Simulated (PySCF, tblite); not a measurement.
**C5H13BrOSi: geometry, infrared bands and NMR shifts**

Aim: predict the infrared bands and NMR shifts of C5H13BrOSi (`CCO[C@@H](C[SiH3])CBr`).

Programs: tblite 0.8.0 and PySCF 2.14.0, with density-fitted response routines of our own. Each step states its level of theory. These are calculated values for one molecule in the gas phase, unless marked as measured. Atoms count from 0, in the outputs and in this text.

## 1. Starting geometry

21 atoms, charge 0, multiplicity 1; geometry from: force field or distance geometry start.

Bonds of the start (Å): C0–C1 1.52, C1–O2 1.41, O2–C3 1.44, C3–C4 1.53, C4–Si5 1.87, C3–C6 1.54, C6–Br7 1.95, C0–H8 1.09, C0–H9 1.10, C0–H10 1.08, C1–H11 1.10, C1–H12 1.10, C3–H13 1.10, C4–H14 1.10, C4–H15 1.09, Si5–H16 1.49, Si5–H17 1.49, Si5–H18 1.48, C6–H19 1.08, C6–H20 1.09.

## 2. Optimising the geometry with GFN2-xTB

Job settings and geometry (Å):

```
{"job": {"kind": "relax", "xc": "GFN2-xTB", "basis": "xTB"}, "charge": 0, "multiplicity": 1}
C      2.873300     0.903000     0.293500
C      1.651500     0.162700     0.812300
O      0.695500     0.079100    -0.219100
C     -0.499500    -0.632700     0.145700
C     -1.656300    -0.070800    -0.678100
Si    -2.281500     1.611500    -0.144100
C     -0.282000    -2.122800    -0.154400
Br    -1.565700    -3.226700     0.808400
H      3.294200     0.385800    -0.571500
H      2.577300     1.908300    -0.035700
H      3.632700     0.993100     1.063100
H      1.229000     0.693500     1.678400
H      1.946900    -0.844300     1.152200
H     -0.693400    -0.490500     1.221300
H     -1.349600     0.019700    -1.732900
H     -2.519200    -0.743700    -0.639800
H     -1.217800     2.651800    -0.246200
H     -2.731100     1.534900     1.271500
H     -3.431100     2.021700    -0.977600
H     -0.381100    -2.347300    -1.210800
H      0.699100    -2.469400     0.173700
```

Command:

```bash
OMP_NUM_THREADS=1 python probes_run.py task.json out
```

One launch serves the whole session: the jobs run in the order shown.

Standard output:

```text
step      E/eV     max force
  0    -740.39698    1.319
  1    -740.43956    0.566
  2    -740.45277    0.239
  3    -740.45770    0.153
  4    -740.46137    0.151
  5    -740.46378    0.156
  6    -740.46621    0.179
  7    -740.46787    0.114
  8    -740.46900    0.083
  9    -740.46989    0.085
 10    -740.47074    0.079
 11    -740.47154    0.067
 12    -740.47227    0.060
 13    -740.47297    0.064
 14    -740.47371    0.078
 15    -740.47454    0.084
 16    -740.47537    0.080
 17    -740.47605    0.047
 18    -740.47656    0.046
 19    -740.47699    0.055
 20    -740.47749    0.055
 21    -740.47813    0.057
 22    -740.47897    0.067
 23    -740.48006    0.082
 24    -740.48139    0.087
 25    -740.48280    0.089
 26    -740.48400    0.082
 27    -740.48487    0.063
 28    -740.48561    0.065
 29    -740.48646    0.080
 30    -740.48746    0.086
 31    -740.48841    0.067
 32    -740.48914    0.058
 33    -740.48974    0.051
 34    -740.49037    0.061
 35    -740.49103    0.067
 36    -740.49162    0.057
 37    -740.49210    0.055
 38    -740.49254    0.048
 39    -740.49303    0.066
 40    -740.49353    0.064
 41    -740.49399    0.042
 42    -740.49443    0.048
 43    -740.49492    0.053
 44    -740.49544    0.061
 45    -740.49590    0.060
 46    -740.49628    0.043
 47    -740.49662    0.051
 48    -740.49696    0.046
 49    -740.49727    0.038
 50    -740.49752    0.037
 51    -740.49775    0.036
 52    -740.49804    0.046
 53    -740.49836    0.051
 54    -740.49868    0.036
 55    -740.49895    0.038
 56    -740.49922    0.040
 57    -740.49952    0.046
 58    -740.49987    0.041
 59    -740.50018    0.034
 60    -740.50047    0.031
 61    -740.50072    0.034
 62    -740.50091    0.026
 63    -740.50104    0.025
 64    -740.50115    0.026
 65    -740.50129    0.032
 66    -740.50148    0.034
 67    -740.50168    0.030
 68    -740.50188    0.035
 69    -740.50210    0.038
 70    -740.50241    0.049
 71    -740.50289    0.060
 72    -740.50350    0.064
 73    -740.50415    0.063
 74    -740.50476    0.060
 75    -740.50531    0.053
 76    -740.50581    0.047
 77    -740.50617    0.058
 78    -740.50660    0.063
 79    -740.50708    0.062
 80    -740.50847    0.071
 81    -740.50904    0.058
 82    -740.50971    0.043
 83    -740.51006    0.049
 84    -740.51044    0.052
 85    -740.51082    0.059
 86    -740.51116    0.039
 87    -740.51152    0.041
 88    -740.51176    0.041
 89    -740.51229    0.059
 90    -740.51290    0.058
 91    -740.51371    0.067
 92    -740.51483    0.071
 93    -740.51599    0.169
 94    -740.51824    0.172
 95    -740.52107    0.146
 96    -740.52759    0.133
 97    -740.52922    0.112
 98    -740.52928    0.164
 99    -740.53245    0.104
100    -740.53383    0.076
101    -740.53549    0.063
102    -740.53787    0.127
103    -740.53925    0.088
104    -740.54099    0.084
105    -740.54315    0.081
106    -740.54482    0.068
107    -740.54583    0.070
108    -740.54663    0.068
109    -740.54738    0.057
110    -740.54811    0.051
111    -740.54852    0.048
112    -740.54890    0.051
113    -740.54937    0.055
114    -740.55004    0.060
115    -740.55075    0.042
116    -740.55110    0.041
117    -740.55135    0.035
118    -740.55161    0.035
119    -740.55185    0.029
120    -740.55203    0.033
121    -740.55216    0.030
122    -740.55229    0.024
123    -740.55242    0.020
124    -740.55254    0.020
125    -740.55262    0.024
126    -740.55269    0.021
127    -740.55276    0.019
128    -740.55283    0.021
129    -740.55290    0.027
130    -740.55298    0.023
131    -740.55304    0.020
132    -740.55310    0.014
133    -740.55314    0.014
134    -740.55318    0.012
135    -740.55324    0.014
136    -740.55331    0.019
137    -740.55339    0.018
138    -740.55345    0.015
139    -740.55350    0.014
140    -740.55356    0.015
141    -740.55363    0.021
142    -740.55372    0.019
143    -740.55382    0.022
144    -740.55394    0.021
145    -740.55408    0.028
146    -740.55422    0.028
147    -740.55434    0.023
148    -740.55443    0.021
149    -740.55451    0.018
150    -740.55457    0.018
151    -740.55463    0.015
152    -740.55468    0.014
153    -740.55472    0.011
154    -740.55475    0.014
155    -740.55478    0.011
156    -740.55481    0.011
157    -740.55484    0.011
158    -740.55488    0.017
159    -740.55492    0.020
160    -740.55496    0.018
161    -740.55502    0.017
162    -740.55509    0.019
163    -740.55516    0.020
164    -740.55524    0.021
165    -740.55532    0.019
166    -740.55541    0.023
167    -740.55549    0.020
168    -740.55554    0.013
169    -740.55557    0.011
170    -740.55558    0.008
```

Step by step: (not every step is listed)

```csv
step,energy from step 0 (eV),largest force (eV/Å)
0,0.0000,1.3188
1,-0.0426,0.5662
2,-0.0558,0.2395
3,-0.0607,0.1534
4,-0.0644,0.1510
5,-0.0668,0.1556
6,-0.0692,0.1792
7,-0.0709,0.1144
8,-0.0720,0.0832
23,-0.0831,0.0816
38,-0.0956,0.0477
53,-0.1014,0.0508
68,-0.1049,0.0345
83,-0.1131,0.0493
98,-0.1323,0.1640
113,-0.1524,0.0548
128,-0.1558,0.0214
143,-0.1568,0.0216
158,-0.1579,0.0169
165,-0.1583,0.0193
166,-0.1584,0.0234
167,-0.1585,0.0201
168,-0.1586,0.0127
169,-0.1586,0.0106
170,-0.1586,0.0081
```

Distances of close pairs at the start and the end, largest changes first:

```csv
bond,before (Å),after (Å),change (Å)
C4–Si5,1.872,1.906,+0.034
Si5–H16,1.491,1.458,-0.033
O2–C3,1.438,1.415,-0.023
Si5–H17,1.487,1.464,-0.023
C0–H9,1.098,1.086,-0.012
C4–H14,1.102,1.090,-0.012
C6–Br7,1.948,1.937,-0.010
Si5–H18,1.478,1.468,-0.010
```

The end geometry stands in the next job.

## 3. Infrared spectrum with GFN2-xTB

Job settings and geometry (Å):

```
{"job": {"kind": "ir", "xc": "GFN2-xTB", "basis": "xTB"}, "charge": 0, "multiplicity": 1}
C      2.461858     1.238061     0.472614
C      1.536410     0.095091     0.854470
O      0.463171     0.073457    -0.061814
C     -0.604967    -0.805501     0.234258
C     -1.825735    -0.217894    -0.453157
Si    -1.630713     1.677754    -0.411753
C     -0.262568    -2.216025    -0.244010
Br    -1.681278    -3.456500     0.205570
H      2.851240     1.079019    -0.528992
H      1.911384     2.174479     0.485878
H      3.289307     1.294269     1.174151
H      1.149618     0.240106     1.874841
H      2.085820    -0.857562     0.828857
H     -0.767758    -0.826620     1.324657
H     -1.866368    -0.557981    -1.488264
H     -2.736928    -0.557920     0.035270
H     -0.678938     2.133765    -1.418338
H     -1.243519     2.102983     0.934517
H     -2.955420     2.235403    -0.711673
H     -0.145929    -2.235301    -1.327504
H      0.642393    -2.596142     0.230316
```

Standard output:

```text
mode    cm-1     km/mol
  1      44.1      0.46
  2      50.8      4.60
  3      64.5      0.42
  4      83.0      0.11
  5     123.0      1.14
  6     161.7     14.53
  7     201.1      1.93
  8     210.8      0.37
  9     249.1      4.30
 10     267.5     15.90
 11     389.7      7.31
 12     462.3     12.58
 13     472.8      4.32
 14     532.0     46.50
 15     578.0     56.50
 16     674.0     11.65
 17     751.7     21.17
 18     765.8     90.89
 19     780.9    146.90
 20     812.2    322.62
 21     813.9    225.47
 22     839.1      8.62
 23     862.1      9.87
 24     930.8     19.91
 25     982.3     13.23
 26    1047.8     47.97
 27    1090.4     10.69
 28    1099.0     50.50
 29    1117.4     17.19
 30    1132.3     59.38
 31    1148.3     16.11
 32    1213.2     21.16
 33    1229.4     30.32
 34    1245.9     12.69
 35    1257.6      2.50
 36    1315.6     17.53
 37    1328.4     18.70
 38    1350.4      4.51
 39    1400.6     11.76
 40    1439.3      7.15
 41    1471.6      3.80
 42    1476.8      1.49
 43    1490.7      3.99
 44    1493.0      1.39
 45    2226.8    387.78
 46    2253.8    243.85
 47    2305.2    250.56
 48    2846.3     53.39
 49    2851.6     57.36
 50    2882.9     55.07
 51    2985.9     17.25
 52    2988.3     22.36
 53    2996.2     14.55
 54    3011.5     27.32
 55    3049.0     20.84
 56    3052.8     21.35
 57    3056.0     20.95
```

Which atoms move in the most intense modes:

```csv
cm⁻¹,km/mol,atoms
766,90.9,"H16 19 %, H17 17 %, C4 17 %, H14 17 %"
781,146.9,"H16 25 %, H17 20 %, C4 17 %, H15 14 %"
812,322.6,"H17 44 %, H18 37 %"
814,225.5,"H18 45 %, H16 35 %"
1132,59.4,"C1 32 %, O2 19 %, H10 10 %"
2227,387.8,H18 94 %
2254,243.8,H17 94 %
2305,250.6,H16 96 %
```

## 4. Shielding tensors: PBE0/pcSseg-1

The job, as its differences from that of step 3:

```diff
@@ -1,2 +1,2 @@
-{"job": {"kind": "ir", "xc": "GFN2-xTB", "basis": "xTB"}, "charge": 0, "multiplicity": 1}
+{"job": {"kind": "nmr", "xc": "PBE0", "basis": "pcSseg-1"}, "charge": 0, "multiplicity": 1}
 C      2.461858     1.238061     0.472614
```

Method: GIAO PBE0/pcSseg-1 NMR shielding, non-relativistic, gas phase.

Standard output:

```text
coarse grid: 76960 points
cycle   1  E = -3136.0755170662  dE = -5.439e-01  |g| = 8.919e-01  |ddm| = 3.985e+00
cycle   2  E = -3136.0091988129  dE =  6.632e-02  |g| = 9.104e-01  |ddm| = 1.292e+00
cycle   3  E = -3136.1416367701  dE = -1.324e-01  |g| = 2.733e-01  |ddm| = 1.035e+00
cycle   4  E = -3136.1540999082  dE = -1.246e-02  |g| = 5.570e-02  |ddm| = 2.356e-01
cycle   5  E = -3136.1546469281  dE = -5.470e-04  |g| = 1.409e-02  |ddm| = 5.162e-02
cycle   6  E = -3136.1546913668  dE = -4.444e-05  |g| = 2.602e-03  |ddm| = 1.215e-02
cycle   7  E = -3136.1546923219  dE = -9.551e-07  |g| = 8.527e-04  |ddm| = 2.710e-03
final grid: 162088 points
cycle   8  E = -3136.1546594678  dE = -4.053e-08  |g| = 1.116e-03  |ddm| = 3.511e-03
cycle   9  E = -3136.1546592745  dE =  1.932e-07  |g| = 1.453e-03  |ddm| = 2.284e-03
cycle  10  E = -3136.1546597510  dE = -4.765e-07  |g| = 9.188e-05  |ddm| = 1.271e-03
cycle  11  E = -3136.1546597531  dE = -2.023e-09  |g| = 1.454e-05  |ddm| = 8.810e-05
cycle  12  E = -3136.1546597531  dE = -4.729e-11  |g| = 6.778e-06  |ddm| = 2.561e-05
converged SCF energy = -3136.1546597531

GIAO shielding tensors (ppm)
atom      isotropic    diamagn.    paramagn.     s11        s22        s33       span
  0 C      169.991     247.450     -77.459    154.911    169.306    185.755     30.844
  1 C      117.347     245.667    -128.320     79.888    104.970    167.181     87.293
  2 O      248.872     403.096    -154.224    212.029    234.195    300.390     88.361
  3 C      104.234     244.622    -140.388     79.627     83.234    149.843     70.216
  4 C      166.632     253.805     -87.173    146.068    161.024    192.803     46.735
  5 Si     428.607     879.694    -451.088    404.958    420.433    460.429     55.471
  6 C      140.163     246.628    -106.465    114.673    145.692    160.124     45.451
  7 Br    2402.543    3121.911    -719.368   2012.027   2179.730   3015.872   1003.845
  8 H       30.336      30.098       0.238     26.259     28.656     36.094      9.835
  9 H       30.153      30.658      -0.505     25.510     29.916     35.032      9.522
 10 H       30.712      27.542       3.170     26.459     27.519     38.158     11.699
 11 H       28.376      32.030      -3.653     24.351     27.926     32.853      8.502
 12 H       27.822      31.652      -3.830     21.880     28.884     32.701     10.821
 13 H       28.402      33.017      -4.615     25.811     28.894     30.502      4.690
 14 H       30.737      32.164      -1.426     26.227     31.081     34.903      8.676
 15 H       29.874      30.651      -0.776     23.404     31.058     35.160     11.756
 16 H       27.782      30.426      -2.643     23.962     26.835     32.550      8.588
 17 H       28.128      30.423      -2.295     24.602     27.266     32.516      7.914
 18 H       27.946      28.696      -0.750     24.188     25.475     34.174      9.986
 19 H       28.753      30.317      -1.564     22.740     28.817     34.703     11.964
 20 H       27.839      30.136      -2.297     19.993     28.881     34.642     14.648
```

Run time: 71 s. Hardware: 1 thread of Arm Neoverse V2, shared host; peak memory 1 GiB.

The references, computed at this level on geometries of the same kind, shield at (ppm): 1H TMS 31.72, 13C TMS 186.9, 29Si TMS 349.2, 17O H2O 336.1, 79Br HBr 2622. Their shielding less the atom's gives the shift. The references are single molecules in the gas phase, so shifts against H2O, NH3, PH3, H3PO4 or CFCl3 are not on the usual liquid scales and can be off by tens of ppm. Atoms listed in one row are averaged.

```csv
atoms,environment,σ (ppm),δ (ppm),δ scaled to CDCl3
C3,sp3 CH bonded to O,104.2,82.7,78.8
C1,sp3 CH2 bonded to O,117.3,69.6,66.0
C6,sp3 CH2 bonded to Br,140.2,46.8,28.9
C4,sp3 CH2 bonded to Si,166.6,20.3,17.9
C0,methyl carbon,170.0,16.9,14.6
H12,hydrogen on an sp3 CH2 bonded to O,27.82,3.90,3.78
H20,hydrogen on an sp3 CH2 bonded to Br,27.84,3.88,3.76
"H16, H17, H18",hydrogen on a silicon bonded to C,27.95,3.77,–
H11,hydrogen on an sp3 CH2 bonded to O,28.38,3.34,3.25
H13,hydrogen on an sp3 CH bonded to O,28.40,3.31,3.23
H19,hydrogen on an sp3 CH2 bonded to Br,28.75,2.96,2.90
H15,hydrogen on an sp3 CH2 bonded to Si,29.87,1.84,1.84
"H8, H9, H10",hydrogen on a methyl carbon,30.40,1.32,1.35
H14,hydrogen on an sp3 CH2 bonded to Si,30.74,0.98,1.03
O2,ether oxygen,248.9,87.2,–
Si5,"silicon bonded to C, 3 H",428.6,-79.4,–
Br7,bromine bonded to C,2403,220,–
```

The scaled column applies a straight-line fit of computed shieldings to shifts measured in CDCl3, with any fitted terms for Cl, Br or S neighbours (root-mean-square error 0.16 ppm for H, 1.9 ppm for C).

The run also stored atomic charges by several schemes (e):

```csv
atoms,Mulliken,IAO,Hirshfeld,ESP fit
C0,-0.27,-0.42,-0.12,-0.42
C1,0.00,-0.04,0.01,0.38
O2,-0.54,-0.39,-0.10,-0.34
C3,0.01,0.10,0.04,0.34
C4,-0.46,-0.55,-0.17,-0.45
Si5,0.53,0.61,0.29,0.41
C6,-0.14,-0.30,-0.06,-0.85
Br7,-0.17,-0.07,-0.04,-0.04
```

Mayer bond orders: C0–C1 1.07, C1–O2 0.89, O2–C3 0.87, C3–C4 1.00, C4–Si5 0.89, C3–C6 1.00, C6–Br7 1.00.

The fields below are evaluated on a grid from the run's orbitals.

Frontier orbitals at PBE0/pcSseg-1, with the share of their density that lies nearest to each atom:

```csv
orbital,energy (eV),lies on
HOMO,-7.71,Br7 39 %; O2 30 %
LUMO,0.06,"Br7 42 %; C6 26 %; H19, H20 about 7 % each"
```

ELF in a plane through or near 10 of the atoms.

Ten even steps from '0' (0.00) to '9' (1.00):
```
0000000000000000000000000000
0000000000000000000000000000
0000000000000000001331000000
0000000000000010014776410000
0000000000000697116888630000
0000000006600899736227852000
0000000049990298258227863000
0000121029991037655688752000
0003998436554346851123320000
0007999759367582573100000000
0002787336238833811763000000
0000016998005404832763000000
0000018999000111497210000000
0000005993001417613000000000
0000000000001311299940000000
0000000000000114999992000000
0000000000000003999970000000
0000000000000000488500000000
0000000000000000000000000000
0000000000000000000000000000
```
The map spans 12.6 Å across and 11.8 Å up, centred on the molecule. Atoms in the plane (x, y in Å): C0 (-2.8, -0.1), O2 (-0.4, 0.1), C3 (0.8, 0.5), C4 (1.8, -0.6), Si5 (0.9, -2.2), H9 (-2.7, -1.2), H10 (-3.7, 0.3), H12 (-1.6, 1.7), H18 (1.9, -3.3), H20 (0.5, 2.6).

On the surface of density 0.002 e/bohr³ the electrostatic potential runs from -0.76 V near O2 to 1.05 V near H20.

## 5. Summary of results

```
                                                              quantity                                                     value
                             strongest single infrared mode (GFN2-xTB)                                     2227 cm⁻¹, 388 km/mol
                                          zero-point energy (GFN2-xTB)                                            104.3 kcal/mol
                                13C shifts against TMS (PBE0/pcSseg-1)                          82.7, 69.6, 46.8, 20.3, 16.9 ppm
1H shifts against TMS (PBE0/pcSseg-1, means over atoms taken as alike)  3.90, 3.88, 3.77, 3.34, 3.31, 2.96, 1.84, 1.32, 0.98 ppm
                                17O shifts against H2O (PBE0/pcSseg-1)                                                  87.2 ppm
                               29Si shifts against TMS (PBE0/pcSseg-1)                                                 -79.4 ppm
                               79Br shifts against HBr (PBE0/pcSseg-1)                                                   220 ppm
                                 surface potential, least and greatest                                        -0.76 V and 1.05 V
```

In words: Relaxing lowered the energy by 0.159 eV in 170 steps; the close pair that moved most is C4–Si5, from 1.872 to 1.906 Å. All 57 modes are real, so the xTB geometry is a minimum. The strongest single mode, at 2227 cm⁻¹, moves mainly H18. GFN2-xTB is a fitted tight-binding method: band positions and strengths are rough. Its intensities can rank the bands wrongly. C6 stands next to heavy halogen, whose spin-orbit shielding this run leaves out, so the computed shift lies too far downfield, most of all for carbon beside Br or I. At PBE0/pcSseg-1: Shielding is most anisotropic at Br7 (span 1004 ppm, paramagnetic term -719 ppm). Spin-orbit coupling is left out, which matters for shieldings and couplings at and beside the heavy atoms.
